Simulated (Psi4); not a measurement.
# M06-L/6-31G(d) (spherical functions) run of CH6AlNO (SMILES [CH3][Al]([NH2])[OH])

Aim: the energy change on altering one bond length of CH6AlNO at M06-L/6-31G* (spherical functions), from 2 runs. 

Program for the calculation: Psi4 1.11.

14 further runs of the same task are left out: 13 that didn't finish, 1 set aside as unsound or not needed.

## 1. The molecule

The species is CH6AlNO (10 atoms), meant as a singlet with charge 0. SMILES: `[CH3][Al]([NH2])[OH]`. The shape is that of a PBE0-D4/def2-TZVP optimisation. This is one conformer, not always the lowest.

Bond lengths: C1–Al2 1.941 Å, Al2–N3 1.771 Å, Al2–O4 1.701 Å, C1–H5 1.094 Å, C1–H6 1.094 Å, C1–H7 1.093 Å, N3–H8 1.007 Å, N3–H9 1.006 Å, O4–H10 0.955 Å. Some angles: C1–Al2–N3 121.8°, C1–Al2–O4 118.1°, N3–Al2–O4 120.1°, Al2–C1–H5 111.0°, Al2–C1–H6 110.9°, Al2–C1–H7 112.4°, Al2–N3–H8 123.8°, Al2–N3–H9 126.3°, Al2–O4–H10 124.7°, H5–C1–H6 106.7°.

## 2. Energy and forces at M06-L/6-31G(d) (spherical functions)

The input, ch6alno.dat:

```
memory 2200 mb

molecule {
  C     -1.256300     1.059400    -0.079900
  Al     0.360100    -0.011800    -0.153900
  N      0.497500    -1.553400     0.706800
  O      1.665800     0.571500    -1.074400
  H     -1.627800     1.276900    -1.085300
  H     -1.064700     2.023600     0.399900
  H     -2.058000     0.565600     0.474700
  H     -0.239800    -1.950800     1.265800
  H      1.301300    -2.159000     0.719500
  H      2.504900     0.126700    -1.170100
  symmetry c1
}

set {
  basis 6-31G*
  reference rks
  puream true
  e_convergence 1e-09
  d_convergence 1e-08
  scf_type pk
  dft_radial_points 99
  dft_spherical_points 590
}

energy_value, wavefunction = gradient('m06-l', return_wfn=True)
oeprop(wavefunction, 'LOWDIN_CHARGES', 'MAYER_INDICES', 'WIBERG_LOWDIN_INDICES', title='M06-L')
```

Run with:

```bash
$ psi4 ch6alno.dat ch6alno.out -n 1
```

ch6alno.out:

```text
[...]
  Running in c1 symmetry.
[...]
  Nuclear repulsion =  157.806078875420610
[...]
  Multiplicity = 1
[...]
  Nalpha       = 20
  Nbeta        = 20
[...]
    Number of basis functions: 72
[...]
   @RKS iter   1:  -413.46237126936677   -2.12989e-01   1.75427e-02 DIIS/ADIIS
[...]
   @RKS iter  12:  -414.16100020702999   -6.25278e-13   5.04693e-09 DIIS
[...]
    Orbital Energies [Eh]
    ---------------------
    Doubly Occupied:
       1A    -55.728207     2A    -18.938822     3A    -14.137477
       4A    -10.014316     5A     -4.070902     6A     -2.581406
       7A     -2.575990     8A     -2.573880     9A     -0.928215
      10A     -0.783930    11A     -0.632469    12A     -0.443656
      13A     -0.428010    14A     -0.370000    15A     -0.348103
      16A     -0.345540    17A     -0.270225    18A     -0.259049
      19A     -0.257826    20A     -0.208791
[...]
  @RKS Final Energy:  -414.16100020702999
   => Energetics <=
    Nuclear Repulsion Energy =            157.8060788754206101
    One-Electron Energy =                -885.1918931121940659
    Two-Electron Energy =                 355.2138267730557573
    DFT Exchange-Correlation Energy =     -41.9890127433122515
    Empirical Dispersion Energy =           0.0000000000000000
    VV10 Nonlocal Energy =                  0.0000000000000000
    Total Energy =                       -414.1610002070299856
[...]
 Multipole Moments:
 ------------------------------------------------------------------------------------
     Multipole            Electronic (a.u.)      Nuclear  (a.u.)        Total (a.u.)
 ------------------------------------------------------------------------------------
 L = 1.  Multiply by 2.5417464519 to convert [e a0] to [Debye]
 Dipole X            :          3.3318518           -3.1322418            0.1996100
 Dipole Y            :         -0.6429344           -0.0705135           -0.7134479
 Dipole Z            :         -1.0962799            1.4406581            0.3443782
 Magnitude           :                                                    0.8169751
[...]
  -Total Gradient:
     Atom            X                  Y                   Z
    ------   -----------------  -----------------  -----------------
       1       -0.003595005630     0.002084924440     0.000350147205
       2        0.003829477264    -0.001154115410    -0.001075820740
       3        0.000015907005    -0.000671058374     0.000416751461
       4        0.000003365445    -0.005589929209     0.003357988167
       5        0.001266505627    -0.000767758743     0.000970090051
       6        0.000623150602    -0.001567971691    -0.000515976852
       7        0.001869671815     0.000024587594    -0.000697848644
       8        0.001748425950     0.001824848472    -0.001852384640
       9       -0.001940343005     0.002517175808    -0.000647001720
      10       -0.003889197779     0.002860373772    -0.000014761034
[...]
```

Wall time 52 s (1 thread of Intel Xeon Platinum 8259CL at 2.50GHz (Skylake/Cascade Lake), shared host); peak memory 1.4 GiB.

## 3. The distorted shape

The input, calc.dat:

```
memory 2200 MB

molecule {
  0 1
  C     -0.959111     0.885407     0.724389
  Al     0.657289    -0.185793     0.650389
  N      0.794689    -1.727393     1.511089
  O      1.962989     0.397507    -0.270111
  H     -1.627800     1.276900    -1.085300
  H     -0.767511     1.849607     1.204189
  H     -1.760811     0.391607     1.278989
  H      0.057389    -2.124793     2.070089
  H      1.598489    -2.332993     1.523789
  H      2.802089    -0.047293    -0.365811
  symmetry c1
  no_reorient
  no_com
}

set basis 6-31G*
set reference rks
set puream true
set e_convergence 1e-09
set d_convergence 1e-08
set scf_type pk
set dft_radial_points 99
set dft_spherical_points 590

e, wfn = gradient("m06-l", return_wfn=True)
oeprop(wfn, "DIPOLE", "QUADRUPOLE", "WIBERG_LOWDIN_INDICES", title="M06-L")
print_variables()
```

Run with:

```bash
$ psi4 calc.dat calc.out -n 1
```

calc.out:

```text
[...]
  Running in c1 symmetry.
[...]
  Nuclear repulsion =  155.451656528048090
[...]
  Multiplicity = 1
[...]
  Nalpha       = 20
  Nbeta        = 20
[...]
    Number of basis functions: 72
[...]
   @RKS iter   1:  -413.17300860510295   -1.24736e-01   1.83485e-02 DIIS/ADIIS
[...]
   @RKS iter  13:  -414.03513080993082   -1.59162e-12   3.16229e-09 DIIS
[...]
  @RKS Final Energy:  -414.03513080993082
   => Energetics <=
    Nuclear Repulsion Energy =            155.4516565280480904
    One-Electron Energy =                -880.1847247207866758
    Two-Electron Energy =                 352.5124070401558356
    DFT Exchange-Correlation Energy =     -41.8144696573481056
    Empirical Dispersion Energy =           0.0000000000000000
    VV10 Nonlocal Energy =                  0.0000000000000000
    Total Energy =                       -414.0351308099308199
[...]
  -Total Gradient:
     Atom            X                  Y                   Z
    ------   -----------------  -----------------  -----------------
       1        0.006986980801    -0.003678909412     0.037873593883
       2        0.001646938655    -0.000670151085     0.011071210504
       3        0.002663088454    -0.001853873407    -0.000241984444
       4        0.000505808819    -0.005308615704     0.001868883622
       5       -0.023399385176     0.013795489795    -0.066650724831
       6        0.006660954753    -0.007015655796     0.010200622766
       7        0.009497400665    -0.002637633057     0.009041540835
       8        0.001630601956     0.002367280471    -0.001860494626
       9       -0.002319864882     0.001813623304    -0.000730266012
      10       -0.003915899455     0.002745767046    -0.000297560353
[...]
 Multipole Moments:
 ------------------------------------------------------------------------------------
     Multipole            Electronic (a.u.)      Nuclear  (a.u.)        Total (a.u.)
 ------------------------------------------------------------------------------------
 L = 1.  Multiply by 2.5417464519 to convert [e a0] to [Debye]
 Dipole X            :        -45.6754260           46.0312170            0.3557909
 Dipole Y            :         12.3977302          -13.2309685           -0.8332383
 Dipole Z            :        -48.1081172           48.8382162            0.7300990
 Magnitude           :                                                    1.1635797
 L = 2.  Multiply by 1.3450342976 to convert [e a0^2] to [Debye ang]
 Quadrupole XX       :       -245.8312243          225.4501921          -20.3810321
 Quadrupole XY       :         63.0132242          -65.0681730           -2.0549488
[...]
```

It took 54 s on 1 thread of Intel Xeon Platinum 8259CL at 2.50GHz (Skylake/Cascade Lake), shared host; peak memory 1.4 GiB.

## 4. Outcome

Level: M06-L/6-31G* (spherical functions).

```
                                                         quantity          value
                                        first shape: total energy  -414.16100 Eh
                                       first shape: dipole moment         2.08 D
                                         first shape: HOMO energy       -5.68 eV
                                         first shape: LUMO energy        0.54 eV
                                       first shape: HOMO–LUMO gap        6.22 eV
                            first shape: largest force on an atom     0.335 eV/Å
                                    distorted shape: total energy  -414.03513 Eh
                                   distorted shape: dipole moment         2.96 D
                                     distorted shape: HOMO energy       -5.85 eV
                                     distorted shape: LUMO energy       -2.26 eV
                                   distorted shape: HOMO–LUMO gap        3.60 eV
                        distorted shape: largest force on an atom     3.701 eV/Å
energy change with the C1–H5 bond stretched from 1.094 to 1.969 Å       3.425 eV
```

With the C1–H5 bond stretched from 1.094 to 1.969 Å the energy rises by 3.43 eV (330 kJ/mol). The first shape isn't relaxed at this level, so the change isn't measured from a minimum. The largest force (first shape) is 0.34 eV/Å: the shape isn't a stationary point for this species at this level.
